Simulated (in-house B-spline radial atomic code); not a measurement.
# Ts⁸⁷⁺: convergence of RPA and G0W0 with the partial waves of the empty states

Question: how well does an (l+1/2)^-4 tail repair a low cut on the partial waves for Ts⁸⁷⁺ (PBE start)?

Program: an in-house B-spline radial atomic code, version 1. Level of theory: RPA, second order, AC-SOSEX and G0W0 (contour deformation) on a scalar-relativistic mean field, all electrons; no spin-orbit coupling, Breit or QED terms, no two-electron picture change. These are calculated values, not measurements, unless marked.

## (1) The atom as given

- element: tennessine (Z = 117)
- charge: +87
- electrons: 30
- configuration: [Ar] 3d10 4s2 (taken from the isoelectronic series)
- Hamiltonian: scalar-relativistic (spin-free one-electron X2C), finite nucleus
- values of lmax: 4, 5, 6, 7, 8, 9, 10, 11

Outer shells as boxes (Hund's rule):

Ts87+
```
[Ar] core
3d [↑↓][↑↓][↑↓][↑↓][↑↓]
4s [↑↓]
```

## (2) The run with lmax = 4

The run's settings:

```ini
Z = 117
electrons = 30.0
configuration = [Ar] 3d10 4s2
hamiltonian = x2c
method = pbe,pbe
lmax = 4
rms_radius = 6.128898200322215
spin_polarised = False
box_radius = 1.39
intervals = 58
```

Command:

```bash
$ python run_gw.py task.json out
```

One command runs all members of the session, one after another, from task.json.

From the run's result record (rounded, not every field):

```text
status: converged
energies [hartree]:
  mean_field: -44814.70536
  exx_total: -44798.96252
  exchange: -499.5049654
  rpa: -3.2110847
  rpa_summed: -2.8540762
  direct_second_order: -3.2902436
  second_order_exchange: 0.97490819
  sosex: 0.96202107
rpa_by_multipole [hartree]: [-0.931042, -1.17152, -0.460763, -0.208976, -0.0646432, -0.0153484, -0.00178298]
polarisability [bohr^3: independent particles, RPA]: [0.00141808, 0.00127124]
gap [hartree]: 43.26536
levels [hartree]:
  - {"name": "4s", "occ": 1, "e": -337.8581, "sx": -8.036947, "vxc": -6.611374, "sc": -0.1405836, "z": 0.9989443, "qp": -339.438, "tail": -0.01372168}
  - {"name": "3d", "occ": 1, "e": -496.271, "sx": -16.93038, "vxc": -12.20514, "sc": 0.1485852, "z": 0.9986009, "qp": -500.8624, "tail": -0.01470199}
  - {"name": "3p", "occ": 1, "e": -566.9356, "sx": -19.39139, "vxc": -12.93702, "sc": 0.2458126, "z": 0.9954626, "qp": -573.1587, "tail": -0.01458453}
  - {"name": "3s", "occ": 1, "e": -682.9596, "sx": -24.48923, "vxc": -15.84371, "sc": 0.5042718, "z": 0.9911965, "qp": -691.0855, "tail": 0.01530167}
  - {"name": "4p", "occ": 0, "e": -294.5928, "sx": -3.371921, "vxc": -5.425957, "sc": -0.1036325, "z": 0.9987007, "qp": -292.657, "tail": -0.01459734}
```

It took 0.6 s on 1 thread, shared host.

In the record, exx_total is the Hartree-Fock functional on the start's orbitals, rpa_summed the RPA energy up to lmax and rpa the same with the tail beyond it, gap the smallest same-spin excitation energy of the start. For a level, e is the start's value, sx and sc the exchange and correlation self-energies, vxc the start's own term, z the quasi-particle weight, and qp = e + sx − vxc + sc + tail. Deeper levels of weight under 0.85 meet poles of the self-energy and are not shown.

Highest level 4s: -9193.588 eV in the start, -9236.579 eV after G0W0, weight 1.00.

The largest part of the RPA energy comes from multipole 1 (41 % of the sum).

## (3) The run with lmax = 5

Settings: those of step 2 with these lines changed.

```diff
@@ -5,3 +5,3 @@
 method = pbe,pbe
-lmax = 4
+lmax = 5
 rms_radius = 6.128898200322215
```

Results of the run:

```text
status: converged
energies [hartree]:
  mean_field: -44814.70536
  exx_total: -44798.96252
  exchange: -499.5049654
  rpa: -3.2380695
  rpa_summed: -3.0145432
  direct_second_order: -3.3158269
  second_order_exchange: 1.0061157
  sosex: 0.9931382
rpa_by_multipole [hartree]: [-0.931042, -1.17152, -0.460763, -0.291746, -0.109453, -0.0422856, -0.00684555, -0.00088729]
polarisability [bohr^3: independent particles, RPA]: [0.00141808, 0.00127124]
gap [hartree]: 43.26536
levels [hartree]:
  - {"name": "4s", "occ": 1, "e": -337.8581, "sx": -8.036947, "vxc": -6.611374, "sc": -0.1457391, "z": 0.9989401, "qp": -339.4366, "tail": -0.007181441}
  - {"name": "3d", "occ": 1, "e": -496.271, "sx": -16.93038, "vxc": -12.20514, "sc": 0.1359234, "z": 0.9985922, "qp": -500.878, "tail": -0.01763732}
  - {"name": "3p", "occ": 1, "e": -566.9356, "sx": -19.39139, "vxc": -12.93702, "sc": 0.2371124, "z": 0.9954585, "qp": -573.165, "tail": -0.01211931}
  - {"name": "3s", "occ": 1, "e": -682.9596, "sx": -24.48923, "vxc": -15.84371, "sc": 0.491422, "z": 0.9911914, "qp": -691.1316, "tail": -0.01790059}
  - {"name": "4p", "occ": 0, "e": -294.5928, "sx": -3.371921, "vxc": -5.425957, "sc": -0.1084044, "z": 0.9986956, "qp": -292.6538, "tail": -0.006647113}
```

It took 0.7 s on 1 thread, shared host.

Highest level 4s: -9193.588 eV in the start, -9236.541 eV after G0W0, weight 1.00.

## (4) The run with lmax = 6

Settings: those of step 3 with these lines changed.

```diff
@@ -5,3 +5,3 @@
 method = pbe,pbe
-lmax = 5
+lmax = 6
 rms_radius = 6.128898200322215
```

Results of the run:

```text
status: converged
energies [hartree]:
  mean_field: -44814.70536
  exx_total: -44798.96252
  exchange: -499.5049654
  rpa: -3.2296816
  rpa_summed: -3.0937153
  direct_second_order: -3.3066843
  second_order_exchange: 1.0097748
  sosex: 0.99686287
rpa_by_multipole [hartree]: [-0.931042, -1.17152, -0.460763, -0.291746, -0.147888, -0.0661888, -0.0204021, -0.00366155, -0.000502943]
polarisability [bohr^3: independent particles, RPA]: [0.00141808, 0.00127124]
gap [hartree]: 43.26536
levels [hartree]:
  - {"name": "4s", "occ": 1, "e": -337.8581, "sx": -8.036947, "vxc": -6.611374, "sc": -0.1480169, "z": 0.9989389, "qp": -339.4356, "tail": -0.003911804}
  - {"name": "3d", "occ": 1, "e": -496.271, "sx": -16.93038, "vxc": -12.20514, "sc": 0.1293865, "z": 0.9985895, "qp": -500.8781, "tail": -0.01122609}
  - {"name": "3p", "occ": 1, "e": -566.9356, "sx": -19.39139, "vxc": -12.93702, "sc": 0.2308202, "z": 0.9954566, "qp": -573.1699, "tail": -0.01080639}
  - {"name": "3s", "occ": 1, "e": -682.9596, "sx": -24.48923, "vxc": -15.84371, "sc": 0.4857328, "z": 0.99119, "qp": -691.1291, "tail": -0.00977191}
  - {"name": "4p", "occ": 0, "e": -294.5928, "sx": -3.371921, "vxc": -5.425957, "sc": -0.110718, "z": 0.9986941, "qp": -292.6534, "tail": -0.003973296}
```

Wall time 0.8 s (1 thread, shared host).

Highest level 4s: -9193.588 eV in the start, -9236.514 eV after G0W0, weight 1.00.

## (5) The run with lmax = 7

Settings: those of step 4 with these lines changed.

```diff
@@ -5,3 +5,3 @@
 method = pbe,pbe
-lmax = 6
+lmax = 7
 rms_radius = 6.128898200322215
```

Results of the run:

```text
status: converged
energies [hartree]:
  mean_field: -44814.70536
  exx_total: -44798.96252
  exchange: -499.5049654
  rpa: -3.2238237
  rpa_summed: -3.1364573
  direct_second_order: -3.3006124
  second_order_exchange: 1.0096062
  sosex: 0.99671397
rpa_by_multipole [hartree]: [-0.931042, -1.17152, -0.460763, -0.291746, -0.147888, -0.0868523, -0.0329896, -0.0111803, -0.00216568, -0.000309401]
polarisability [bohr^3: independent particles, RPA]: [0.00141808, 0.00127124]
gap [hartree]: 43.26536
levels [hartree]:
  - {"name": "4s", "occ": 1, "e": -337.8581, "sx": -8.036947, "vxc": -6.611374, "sc": -0.1491922, "z": 0.9989384, "qp": -339.4353, "tail": -0.002402439}
  - {"name": "3d", "occ": 1, "e": -496.271, "sx": -16.93038, "vxc": -12.20514, "sc": 0.1253108, "z": 0.9985884, "qp": -500.8793, "tail": -0.008330931}
  - {"name": "3p", "occ": 1, "e": -566.9356, "sx": -19.39139, "vxc": -12.93702, "sc": 0.2276316, "z": 0.9954559, "qp": -573.1688, "tail": -0.006518028}
  - {"name": "3s", "occ": 1, "e": -682.9596, "sx": -24.48923, "vxc": -15.84371, "sc": 0.4827925, "z": 0.9911895, "qp": -691.1283, "tail": -0.006012051}
  - {"name": "4p", "occ": 0, "e": -294.5928, "sx": -3.371921, "vxc": -5.425957, "sc": -0.1118842, "z": 0.9986935, "qp": -292.653, "tail": -0.002383721}
```

Wall time 0.8 s (1 thread, shared host).

G0W0 moves 4s down by 42.9 eV, to -9236.505 eV.

## (6) The run with lmax = 8

Settings: those of step 5 with these lines changed.

```diff
@@ -5,3 +5,3 @@
 method = pbe,pbe
-lmax = 7
+lmax = 8
 rms_radius = 6.128898200322215
```

Results of the run:

```text
status: converged
energies [hartree]:
  mean_field: -44814.70536
  exx_total: -44798.96252
  exchange: -499.5049654
  rpa: -3.2170903
  rpa_summed: -3.160368
  direct_second_order: -3.2937727
  second_order_exchange: 1.0072634
  sosex: 0.99439388
rpa_by_multipole [hartree]: [-0.931042, -1.17152, -0.460763, -0.291746, -0.147888, -0.0868523, -0.0438203, -0.0184753, -0.00668722, -0.00137117, -0.000201691]
polarisability [bohr^3: independent particles, RPA]: [0.00141808, 0.00127124]
gap [hartree]: 43.26536
levels [hartree]:
  - {"name": "4s", "occ": 1, "e": -337.8581, "sx": -8.036947, "vxc": -6.611374, "sc": -0.1498641, "z": 0.9989382, "qp": -339.4352, "tail": -0.001593993}
  - {"name": "3d", "occ": 1, "e": -496.271, "sx": -16.93038, "vxc": -12.20514, "sc": 0.1230996, "z": 0.998588, "qp": -500.8784, "tail": -0.005245624}
  - {"name": "3p", "occ": 1, "e": -566.9356, "sx": -19.39139, "vxc": -12.93702, "sc": 0.2258324, "z": 0.9954557, "qp": -573.1684, "tail": -0.004268749}
  - {"name": "3s", "occ": 1, "e": -682.9596, "sx": -24.48923, "vxc": -15.84371, "sc": 0.4811084, "z": 0.9911893, "qp": -691.128, "tail": -0.003997463}
  - {"name": "4p", "occ": 0, "e": -294.5928, "sx": -3.371921, "vxc": -5.425957, "sc": -0.1125396, "z": 0.9986933, "qp": -292.6528, "tail": -0.001554709}
```

Wall time 0.9 s (1 thread, shared host).

G0W0 moves 4s down by 42.9 eV, to -9236.502 eV.

## (7) The run with lmax = 9

Settings: those of step 6 with these lines changed.

```diff
@@ -5,3 +5,3 @@
 method = pbe,pbe
-lmax = 8
+lmax = 9
 rms_radius = 6.128898200322215
```

Results of the run:

```text
status: converged
energies [hartree]:
  mean_field: -44814.70536
  exx_total: -44798.96252
  exchange: -499.5049654
  rpa: -3.2139862
  rpa_summed: -3.1748535
  direct_second_order: -3.2906394
  second_order_exchange: 1.0061627
  sosex: 0.9932996
rpa_by_multipole [hartree]: [-0.931042, -1.17152, -0.460763, -0.291746, -0.147888, -0.0868523, -0.0438203, -0.0247086, -0.0112187, -0.00424295, -0.000913225, -0.000137356]
polarisability [bohr^3: independent particles, RPA]: [0.00141808, 0.00127124]
gap [hartree]: 43.26536
levels [hartree]:
  - {"name": "4s", "occ": 1, "e": -337.8581, "sx": -8.036947, "vxc": -6.611374, "sc": -0.150277, "z": 0.998938, "qp": -339.4351, "tail": -0.001115453}
  - {"name": "3d", "occ": 1, "e": -496.271, "sx": -16.93038, "vxc": -12.20514, "sc": 0.1217899, "z": 0.9985878, "qp": -500.878, "tail": -0.003538092}
  - {"name": "3p", "occ": 1, "e": -566.9356, "sx": -19.39139, "vxc": -12.93702, "sc": 0.2247374, "z": 0.9954556, "qp": -573.1682, "tail": -0.002958644}
  - {"name": "3s", "occ": 1, "e": -682.9596, "sx": -24.48923, "vxc": -15.84371, "sc": 0.4800713, "z": 0.9911892, "qp": -691.1278, "tail": -0.002804146}
  - {"name": "4p", "occ": 0, "e": -294.5928, "sx": -3.371921, "vxc": -5.425957, "sc": -0.1129371, "z": 0.9986932, "qp": -292.6527, "tail": -0.001073849}
```

It took 1 s on 1 thread, shared host.

G0W0 moves 4s down by 42.9 eV, to -9236.500 eV.

## (8) The run with lmax = 10

Settings: those of step 7 with these lines changed.

```diff
@@ -5,3 +5,3 @@
 method = pbe,pbe
-lmax = 9
+lmax = 10
 rms_radius = 6.128898200322215
```

Results of the run:

```text
status: converged
energies [hartree]:
  mean_field: -44814.70536
  exx_total: -44798.96252
  exchange: -499.5049654
  rpa: -3.2124955
  rpa_summed: -3.1841904
  direct_second_order: -3.2891386
  second_order_exchange: 1.0056501
  sosex: 0.99278917
rpa_by_multipole [hartree]: [-0.931042, -1.17152, -0.460763, -0.291746, -0.147888, -0.0868523, -0.0438203, -0.0247086, -0.0150619, -0.00720732, -0.00285116, -0.000631924, -9.68253e-05]
polarisability [bohr^3: independent particles, RPA]: [0.00141808, 0.00127124]
gap [hartree]: 43.26536
levels [hartree]:
  - {"name": "4s", "occ": 1, "e": -337.8581, "sx": -8.036947, "vxc": -6.611374, "sc": -0.150545, "z": 0.998938, "qp": -339.4351, "tail": -0.0008123706}
  - {"name": "3d", "occ": 1, "e": -496.271, "sx": -16.93038, "vxc": -12.20514, "sc": 0.1209626, "z": 0.9985877, "qp": -500.8778, "tail": -0.002507852}
  - {"name": "3p", "occ": 1, "e": -566.9356, "sx": -19.39139, "vxc": -12.93702, "sc": 0.2240323, "z": 0.9954555, "qp": -573.1681, "tail": -0.002138473}
  - {"name": "3s", "occ": 1, "e": -682.9596, "sx": -24.48923, "vxc": -15.84371, "sc": 0.4793966, "z": 0.9911892, "qp": -691.1277, "tail": -0.002048203}
  - {"name": "4p", "occ": 0, "e": -294.5928, "sx": -3.371921, "vxc": -5.425957, "sc": -0.1131923, "z": 0.9986931, "qp": -292.6527, "tail": -0.0007737041}
```

It took 1.1 s on 1 thread, shared host.

Highest level 4s: -9193.588 eV in the start, -9236.499 eV after G0W0, weight 1.00.

## (9) The run with lmax = 11

Settings: those of step 8 with these lines changed.

```diff
@@ -5,3 +5,3 @@
 method = pbe,pbe
-lmax = 10
+lmax = 11
 rms_radius = 6.128898200322215
```

Results of the run:

```text
status: converged
energies [hartree]:
  mean_field: -44814.70536
  exx_total: -44798.96252
  exchange: -499.5049654
  rpa: -3.2115775
  rpa_summed: -3.1904687
  direct_second_order: -3.2882167
  second_order_exchange: 1.0052944
  sosex: 0.99243442
rpa_by_multipole [hartree]: [-0.931042, -1.17152, -0.460763, -0.291746, -0.147888, -0.0868523, -0.0438203, -0.0247086, -0.0150619, -0.00970526, -0.00487605, -0.00196374, -0.000450379, -7.01899e-05]
polarisability [bohr^3: independent particles, RPA]: [0.00141808, 0.00127124]
gap [hartree]: 43.26536
levels [hartree]:
  - {"name": "4s", "occ": 1, "e": -337.8581, "sx": -8.036947, "vxc": -6.611374, "sc": -0.1507264, "z": 0.998938, "qp": -339.435, "tail": -0.0006097565}
  - {"name": "3d", "occ": 1, "e": -496.271, "sx": -16.93038, "vxc": -12.20514, "sc": 0.1204137, "z": 0.9985876, "qp": -500.8777, "tail": -0.001845459}
  - {"name": "3p", "occ": 1, "e": -566.9356, "sx": -19.39139, "vxc": -12.93702, "sc": 0.2235577, "z": 0.9954555, "qp": -573.168, "tail": -0.001596373}
  - {"name": "3s", "occ": 1, "e": -682.9596, "sx": -24.48923, "vxc": -15.84371, "sc": 0.4789388, "z": 0.9911891, "qp": -691.1277, "tail": -0.001542336}
  - {"name": "4p", "occ": 0, "e": -294.5928, "sx": -3.371921, "vxc": -5.425957, "sc": -0.1133636, "z": 0.9986931, "qp": -292.6527, "tail": -0.0005758036}
```

It took 1.1 s on 1 thread, shared host.

The 4s level moves from -9193.588 to -9236.498 eV (weight 1.00).

## (10) Comparison

```tsv
lmax	level	mean field (eV)	G0W0 (eV)	weight	RPA (hartree)	RPA to lmax (hartree)	α, direct RPA (bohr³)	time
4	4s	-9193.588	-9236.579	0.999	-3.21108	-2.85408	0.001271	0.6 s
5	4s	-9193.588	-9236.541	0.999	-3.23807	-3.01454	0.001271	0.7 s
6	4s	-9193.588	-9236.514	0.999	-3.22968	-3.09372	0.001271	0.8 s
7	4s	-9193.588	-9236.505	0.999	-3.22382	-3.13646	0.001271	0.8 s
8	4s	-9193.588	-9236.502	0.999	-3.21709	-3.16037	0.001271	0.9 s
9	4s	-9193.588	-9236.500	0.999	-3.21399	-3.17485	0.001271	1 s
10	4s	-9193.588	-9236.499	0.999	-3.21250	-3.18419	0.001271	1.1 s
11	4s	-9193.588	-9236.498	0.999	-3.21158	-3.19047	0.001271	1.1 s
```

Times are single runs on a shared host.

## (11) Results

```
                                       quantity                       value
highest level, mean field (range over the runs)                -9193.588 eV
      highest level, G0W0 (range over the runs)   -9236.579 to -9236.498 eV
                         RPA correlation energy    -3.238 to -3.211 hartree
                                      RPA+SOSEX  -2.2491 to -2.2191 hartree
```

At lmax = 4 the plain sum holds 88.9 % of the last extrapolated value, at lmax = 11 it holds 99.3 %. With the tail added, the runs differ from the last by up to 0.8 %, and from lmax = 7 on all values lie within 0.5 % of the last; the plain sum reaches 99 % at lmax = 10. The extrapolated value still moves by 0.92 millihartree in the last step. The G0W0 level varies by 0.081 eV over the range.
